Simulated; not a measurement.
# YPd: single points about a listed cell

How do energy, forces, pressure and gap of YPd change under moves of single atoms, distortions along a subgroup's directions, distortions that keep the symmetry? Each case is one self-consistent run.

Computed with an electronic-structure code (DFT PBEsol, scalar-relativistic, plane waves, PAW, unless a step's input says otherwise).

## Step 1: The system as given

Symmetry: Cmcm, No. 63, orthorhombic system. The conventional cell has a = 3.735 Å, b = 10.507 Å, c = 4.555 Å, α = 90.00°, β = 90.00°, γ = 90.00°. Around Y (site symmetry m2m) lie 7 Pd at 2.92 to 3.00 Å. Pd (site symmetry m2m) is surrounded by 2 Pd at 2.90 Å and 7 Y at 2.92 to 3.00 Å.

Structure file:

```
Y Pd
1.0
     1.86757   -5.25363    0.00000
     1.86757    5.25363    0.00000
     0.00000    0.00000    4.55503
Y Pd
2 2
Direct
  0.86303 0.13697 0.75000
  0.13697 0.86303 0.25000
  0.58517 0.41483 0.75000
  0.41483 0.58517 0.25000
```

The structure comes from the Materials Project (structure only).

## Step 2: A single atom displaced

The change: atom 4 (Pd) moved by 0.09 Å.

Contents of input.yaml:

```yaml
crystal:
  lattice:
    - [1.86756662, -5.25362675, 0.0]
    - [1.86756662, 5.25362675, 0.0]
    - [0.0, 0.0, 4.55503127]
  atoms:
    - { symbol: "Y", position: [0.86302721, 0.13697279, 0.75] }
    - { symbol: "Y", position: [0.13697279, 0.86302721, 0.25] }
    - { symbol: Pd, position: [0.5851681, 0.4148319, 0.75] }
    - { symbol: Pd, position: [0.4062663886, 0.5937336114, 0.25] }
basis:
  ecutwfc: 420
kpoints:
  mp_grid: { grid: [10, 10, 8] }
hamiltonian:
  xc: pbesol
scf:
  occupations: { method: gaussian, width: 0.1 }
output:
  forces: true
  stress: true
  eigenvalues: true
  populations: true
```

The run is started by

```bash
$ dft run input.yaml --threads 1 --pin off --max-ram 1331MiB --backend cpu --events-out ev --progress --plain --runs-dir out
```

## Step 3: A distortion that keeps the symmetry

Contents of input.yaml:

```yaml
crystal:
  lattice:
    - [1.9524848742, -5.5144167819, 0.0]
    - [1.9524848742, 5.5144167819, 0.0]
    - [0.0, 0.0, 4.7033430882]
  atoms:
    - { symbol: "Y", position: [0.8666763895, 0.1333236105, 0.75] }
    - { symbol: "Y", position: [0.1333236105, 0.8666763895, 0.25] }
    - { symbol: Pd, position: [0.5834396654, 0.4165603346, 0.75] }
    - { symbol: Pd, position: [0.4165603346, 0.5834396654, 0.25] }
basis:
  ecutwfc: 420
kpoints:
  mp_grid: { grid: [12, 12, 10] }
hamiltonian:
  xc: pbesol
scf:
  occupations: { method: gaussian, width: 0.1 }
output:
  forces: true
  stress: true
  eigenvalues: true
```

## Step 4: A distortion of lower symmetry

Contents of input.yaml:

```yaml
crystal:
  lattice:
    - [1.8188791582, -5.4452265176, 0.0639366375]
    - [1.8188791582, 5.4452265176, -0.0639366375]
    - [0.0, -0.0554347306, 4.4593756133]
  atoms:
    - { symbol: "Y", position: [0.9089929708, 0.1666635382, 0.694186819] }
    - { symbol: "Y", position: [0.1666635382, 0.9089929708, 0.305813181] }
    - { symbol: Pd, position: [0.5530833533, 0.3712601378, 0.7713824138] }
    - { symbol: Pd, position: [0.3712601378, 0.5530833533, 0.2286175862] }
basis:
  ecutwfc: 420
kpoints:
  mp_grid: { grid: [10, 10, 8] }
hamiltonian:
  xc: pbesol
scf:
  occupations: { method: gaussian, width: 0.1 }
output:
  forces: true
  stress: true
  eigenvalues: true
  populations: true
```

Before running it: what results should come out? Wanted: for each run, case; energy; pressure; largest force.

As calculated:

```
step                                  case  energy (meV/atom)  pressure (GPa)  largest force (eV/Å)  gap on the mesh (eV)
   2               a single atom displaced               +0.0            -3.2                  0.44                  0.00
   3  a distortion that keeps the symmetry            +129.5*           -10.5                  0.14                  0.00
   4        a distortion of lower symmetry             +172.6             1.8                  1.96                  0.00
```

Energies are counted from step 2, with the smearing taken to zero; a star marks another k mesh, which blurs the difference by a few meV. A gap of 0.00 means a metal on the mesh.

In words: Among the distorted cells of the listed formula and level the largest force, 1.96 eV/Å, acts on Y1 in step 4. The distorted cells of the listed formula and level are metallic on the mesh.

Timing: 3 timed runs behind this (PBEsol single point; inputs of 4 atoms) needed 62 s to 1.9 min of wall time each, on one thread (processor not recorded). The program was a development build.
